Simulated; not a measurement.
# Palladium, beta-Sn type under LDA: from relaxation to bulk modulus, part 3 of 3

What does LDA give for palladium in the beta-Sn type structure? We relax it, solve it on a dense k-mesh, switch on spin-orbit coupling, then scale the cell to 7 volumes from 88 to 112 % of the relaxed one and try a fit of the equation of state. The start is antiferromagnetic (alternate layers). The k-meshes are 13×13×9 for the relaxation; 23×23×22 for the dense run; 14×14×13 for spin-orbit coupling; 16×16×15 for the volumes.

DFT, LDA (PW92), plane waves (420 eV) with PAW, scalar-relativistic. The steps go on from the part before.

### 8 The cell scaled to 100 % of its volume

The input, input.yaml:

```yaml
crystal:
  lattice:
    - [-3.2683605269, 3.2655263235, 1.3235341713]
    - [3.2655263235, -3.2683605269, 1.3235341713]
    - [1.6616498967, 1.6616498967, -1.3287250202]
  atoms:
    - { symbol: Pd, position: [0.9999420594, 5.79406e-05, 0.0], spin: 0.5 }
    - { symbol: Pd, position: [0.7500579406, 0.2499420594, 0.5], spin: -0.5 }
hamiltonian:
  xc: lda
  pseudopotentials:
    kind: paw
    paw:
      Pd: "pseudopotentials/Pd.paw"
basis:
  ecutwfc: 420
  fft_grid_basis: typed
kpoints:
  mp_grid: { grid: [16, 16, 15], shift: [0, 0, 0] }
magnetization:
  spin_polarized: true
scf:
  occupations: { method: fermi_dirac, width: 0.05 }
  lower_state_search: "off"
output:
  stress: true
```

On the command line:

```
dft run input.yaml --threads 2 --pin off --max-ram 5120MiB --backend cpu --events-out ev --progress --plain --runs-dir out
```

The log of the run, shortened:

```text
Warning: <dir> the record states the generating functional pbe (its physics header spells it `PBE`), which answers neither for hamiltonian.xc's functional nor for the lda family's — results may be inconsistent (PPs are generated against a specific XC)
Warning: RAYON_NUM_THREADS=2 ignored (pool sized by the plan → 2); use --threads N
[...]
Pseudopotentials: kind: paw
Pseudopotential: Pd, paw, valence charge 18, recommended cutoff 420 eV (normal), <dir>
Functional definition: SPW92
[...]
Crystal: 2 atoms, lattice volume = 28.715 Å³
Basis set: ecut = 420 eV, 569 PW (Γ)
Bands: 23, of which v1, the nominal top of the filled ones, is band 18 counted from 1 (17 counted from 0)
Symmetry: 2 space group operations
[...]
WARN: the starting moments were not kept: the SCF closed with an absolute magnetisation of 5.9e-7 μB, where they sum to 1 μB in size (2 sites). That is at most 0.1 of that sum. Measured as dr2_m measures the in/out step, that magnetisation stands 1.4e-13 eV from none, at or under the [...]
SCF converged after 15 iterations
Magnetization: -0.0000 μB (18.0000 up, 18.0000 down)
Absolute magnetization: 0.0000 μB (∫|ρ↑−ρ↓|, with the PAW one-centre terms)
Spin contamination: 0.0000 ħ² per cell (⟨S²⟩ above its minimum at these occupations)
Per-site moments (μB) at R_I (Å): [(1.4732784226168483e-8, 1.0919169430810867), (-5.8102499330198903e-8, 1.0919169430810867)]
Free energy (F): -13689.023697 eV
[...]
E sigma→0 (E₀):  -13689.008890 eV
Entropy (-TS):   -0.029614 eV (-14.807 meV/atom)
Fermi energy:    20.213610 eV
[...]
--- Stress (GPa, compression-positive) ---
        0.065689      -0.017451       0.217949
       -0.017451       0.065689       0.217949
        0.217949       0.217949       0.023721
  P = ⅓ Tr σ = 0.0517 GPa (0.517 kbar)
```

It took 1.9 min on 2 threads of AMD EPYC 7R43 (Zen 3), shared host; peak memory 1.4 GiB.

### 9 The cell scaled to 104 % of its volume

Changes to input.yaml since step 8:

```diff
@@ -2,5 +2,5 @@
   lattice:
-    - [-3.2683605269, 3.2655263235, 1.3235341713]
-    - [3.2655263235, -3.2683605269, 1.3235341713]
-    - [1.6616498967, 1.6616498967, -1.3287250202]
+    - [-3.311370203, 3.308498703, 1.340951092]
+    - [3.308498703, -3.311370203, 1.340951092]
+    - [1.6835162187, 1.6835162187, -1.3462102493]
   atoms:
```

On the command line:

```
dft run input.yaml --threads 2 --pin off --max-ram 5120MiB --backend cpu --events-out ev --progress --plain --runs-dir out
```

The log of the run, shortened:

```text
Warning: <dir> the record states the generating functional pbe (its physics header spells it `PBE`), which answers neither for hamiltonian.xc's functional nor for the lda family's — results may be inconsistent (PPs are generated against a specific XC)
Warning: RAYON_NUM_THREADS=2 ignored (pool sized by the plan → 2); use --threads N
[...]
[... 3 set-up lines as earlier in the session ...]
[...]
Crystal: 2 atoms, lattice volume = 29.863 Å³
Basis set: ecut = 420 eV, 581 PW (Γ)
Bands: 23, of which v1, the nominal top of the filled ones, is band 18 counted from 1 (17 counted from 0)
[... 1 set-up line as earlier in the session ...]
[...]
WARN: the starting moments were not kept: the SCF closed with an absolute magnetisation of 8.7e-7 μB, where they sum to 1 μB in size (2 sites). That is at most 0.1 of that sum. Measured as dr2_m measures the in/out step, that magnetisation stands 3.4e-13 eV from none, at or under the [...]
SCF converged after 15 iterations
Magnetization: -0.0000 μB (18.0000 up, 18.0000 down)
Absolute magnetization: 0.0000 μB (∫|ρ↑−ρ↓|, with the PAW one-centre terms)
Spin contamination: 0.0000 ħ² per cell (⟨S²⟩ above its minimum at these occupations)
Per-site moments (μB) at R_I (Å): [(-4.7430359938936197e-7, 1.106285919131136), (-2.5239840117673832e-8, 1.106285919131136)]
Free energy (F): -13688.995075 eV
[...]
E sigma→0 (E₀):  -13688.979319 eV
Entropy (-TS):   -0.031513 eV (-15.756 meV/atom)
Fermi energy:    19.154103 eV
[...]
--- Stress (GPa, compression-positive) ---
       -7.697674      -0.257989       0.172378
       -0.257989      -7.697674       0.172378
        0.172378       0.172378      -7.710387
  P = ⅓ Tr σ = -7.7019 GPa (-77.019 kbar)
```

Wall time 2.1 min (2 threads of AMD EPYC 7R43 (Zen 3), shared host); peak memory 1.4 GiB.

### 10 The cell scaled to 108 % of its volume

Changes to input.yaml since step 9:

```diff
@@ -2,5 +2,5 @@
   lattice:
-    - [-3.311370203, 3.308498703, 1.340951092]
-    - [3.308498703, -3.311370203, 1.340951092]
-    - [1.6835162187, 1.6835162187, -1.3462102493]
+    - [-3.3532907317, 3.3503828798, 1.3579269585]
+    - [3.3503828798, -3.3532907317, 1.3579269585]
+    - [1.7048288131, 1.7048288131, -1.3632526946]
   atoms:
@@ -26 +26,5 @@
   stress: true
+  write_density: true
+  write_potential: true
+  elf: true
+  volumetric_format: npy
```

On the command line:

```
dft run input.yaml --threads 2 --pin off --max-ram 5120MiB --backend cpu --events-out ev --progress --plain --runs-dir out
```

The log of the run, shortened:

```text
Warning: <dir> the record states the generating functional pbe (its physics header spells it `PBE`), which answers neither for hamiltonian.xc's functional nor for the lda family's — results may be inconsistent (PPs are generated against a specific XC)
Warning: RAYON_NUM_THREADS=2 ignored (pool sized by the plan → 2); use --threads N
[...]
[... 3 set-up lines as earlier in the session ...]
[...]
Crystal: 2 atoms, lattice volume = 31.012 Å³
Basis set: ecut = 420 eV, 599 PW (Γ)
Bands: 23, of which v1, the nominal top of the filled ones, is band 18 counted from 1 (17 counted from 0)
[... 1 set-up line as earlier in the session ...]
[...]
WARN: the starting moments were not kept: the SCF closed with an absolute magnetisation of 3.7e-7 μB, where they sum to 1 μB in size (2 sites). That is at most 0.1 of that sum. Measured as dr2_m measures the in/out step, that magnetisation stands 5.8e-14 eV from none, at or under the [...]
SCF converged after 16 iterations
Magnetization: 0.0000 μB (18.0000 up, 18.0000 down)
Absolute magnetization: 0.0000 μB (∫|ρ↑−ρ↓|, with the PAW one-centre terms)
Spin contamination: 0.0000 ħ² per cell (⟨S²⟩ above its minimum at these occupations)
Per-site moments (μB) at R_I (Å): [(4.3615969197802944e-8, 1.120291025048846), (6.02027047448309e-8, 1.120291025048846)]
Free energy (F): -13688.917481 eV
[...]
E sigma→0 (E₀):  -13688.900779 eV
Entropy (-TS):   -0.033403 eV (-16.702 meV/atom)
Fermi energy:    18.175815 eV
[...]
--- Stress (GPa, compression-positive) ---
      -13.685606      -0.432490       0.134862
       -0.432490     -13.685606       0.134862
        0.134862       0.134862     -13.672747
  P = ⅓ Tr σ = -13.6813 GPa (-136.813 kbar)
--- Band table (eV; the first three rows and the last of 2050) ---
[... band rows left out ...]
[...]
```

Run time: 3.2 min. Hardware: 2 threads of AMD EPYC 7R43 (Zen 3), shared host; peak memory 1.4 GiB.

### 11 The cell scaled to 112 % of its volume

Changes to input.yaml since step 10:

```diff
@@ -2,5 +2,5 @@
   lattice:
-    - [-3.3532907317, 3.3503828798, 1.3579269585]
-    - [3.3503828798, -3.3532907317, 1.3579269585]
-    - [1.7048288131, 1.7048288131, -1.3632526946]
+    - [-3.3941885518, 3.3912452348, 1.3744886756]
+    - [3.3912452348, -3.3941885518, 1.3744886756]
+    - [1.7256214576, 1.7256214576, -1.3798793661]
   atoms:
@@ -26,5 +26 @@
   stress: true
-  write_density: true
-  write_potential: true
-  elf: true
-  volumetric_format: npy
```

On the command line:

```
dft run input.yaml --threads 2 --pin off --max-ram 5120MiB --backend cpu --events-out ev --progress --plain --runs-dir out
```

The log of the run, shortened:

```text
Warning: <dir> the record states the generating functional pbe (its physics header spells it `PBE`), which answers neither for hamiltonian.xc's functional nor for the lda family's — results may be inconsistent (PPs are generated against a specific XC)
Warning: RAYON_NUM_THREADS=2 ignored (pool sized by the plan → 2); use --threads N
[...]
[... 3 set-up lines as earlier in the session ...]
[...]
Crystal: 2 atoms, lattice volume = 32.160 Å³
Basis set: ecut = 420 eV, 635 PW (Γ)
Bands: 23, of which v1, the nominal top of the filled ones, is band 18 counted from 1 (17 counted from 0)
[... 1 set-up line as earlier in the session ...]
[...]
WARN: the starting moments were not kept: the SCF closed with an absolute magnetisation of 3.5e-6 μB, where they sum to 1 μB in size (2 sites). That is at most 0.1 of that sum. Measured as dr2_m measures the in/out step, that magnetisation stands 4.7e-12 eV from none, at or under the [...]
SCF converged after 15 iterations
Magnetization: 0.0000 μB (18.0000 up, 18.0000 down)
Absolute magnetization: 0.0000 μB (∫|ρ↑−ρ↓|, with the PAW one-centre terms)
Spin contamination: 0.0000 ħ² per cell (⟨S²⟩ above its minimum at these occupations)
Per-site moments (μB) at R_I (Å): [(1.6589860889685782e-6, 1.133954457319915), (1.7677923254670972e-6, 1.133954457319915)]
Free energy (F): -13688.802223 eV
[...]
E sigma→0 (E₀):  -13688.784581 eV
Entropy (-TS):   -0.035284 eV (-17.642 meV/atom)
Fermi energy:    17.269640 eV
[...]
--- Stress (GPa, compression-positive) ---
      -18.273092      -0.569580       0.104804
       -0.569580     -18.273092       0.104804
        0.104804       0.104804     -18.246329
  P = ⅓ Tr σ = -18.2642 GPa (-182.642 kbar)
```

Run time: 2.7 min. Hardware: 2 threads of AMD EPYC 7R43 (Zen 3), shared host; peak memory 1.4 GiB.

### 12 Fitting the volumes

All volumes keep the relaxed shape and fractional coordinates.

```
V (Å³/atom)  E − E₀ (meV/atom)  P from the stress (GPa)  P from the fit (GPa)
     12.634              184.6                    39.46                 39.40
     13.209               74.5                    22.92                 22.78
     13.783               16.9                    10.06                  9.91
     14.357                0.0                     0.05                 -0.08
     14.932               14.7                    -7.70                 -7.82
     15.506               54.0                   -13.68                -13.82
     16.080              112.1                   -18.26                -18.43
```

Fit (Birch-Murnaghan, third order): V₀ = 14.352 Å³/atom, B₀ = 220 GPa, B₀′ = 5.3, largest residual 0.05 meV/atom.

Fit and stress differ a little: one follows E(σ → 0), the other the smeared free energy.

### 13 Summary of results

What follows sums up all 3 parts.

| quantity | value |
| --- | --- |
| space group (spins left aside) | C2/c (No. 15) |
| conventional cell | a = 2.647 Å, b = 9.240 Å, c = 2.691 Å, β = 119.25° |
| volume | 14.357 Å³/atom |
| shortest distance | 2.647 Å |
| gap on the mesh | none (levels filled in part) |
| magnetic state | non-magnetic |
| relative to fcc | +87 meV/atom |
| V₀, B₀, B₀′ | 14.352 Å³/atom, 220 GPa, 5.3 |

From the guessed start the volume shrank by 7.1 % in 24 steps. The cell has left its prototype: it ends as C2/c. What follows belongs to that structure, not to the type named at the start. The mesh has less symmetry than the lattice, which may have let the distortion in. It lies 87 meV/atom above the element's reference form at the same level (fcc, from a run of its own). The moments die out: the run ends non-magnetic. Levels at the Fermi energy are filled in part, as in a metal. The total energy of the spin-orbit run lies -2.0 eV/atom from the scalar one, but the two kinds of run don't share a zero of energy: only differences within one kind count. The fitted modulus is 220 GPa; letting shape and positions relax at each volume could only lower it.
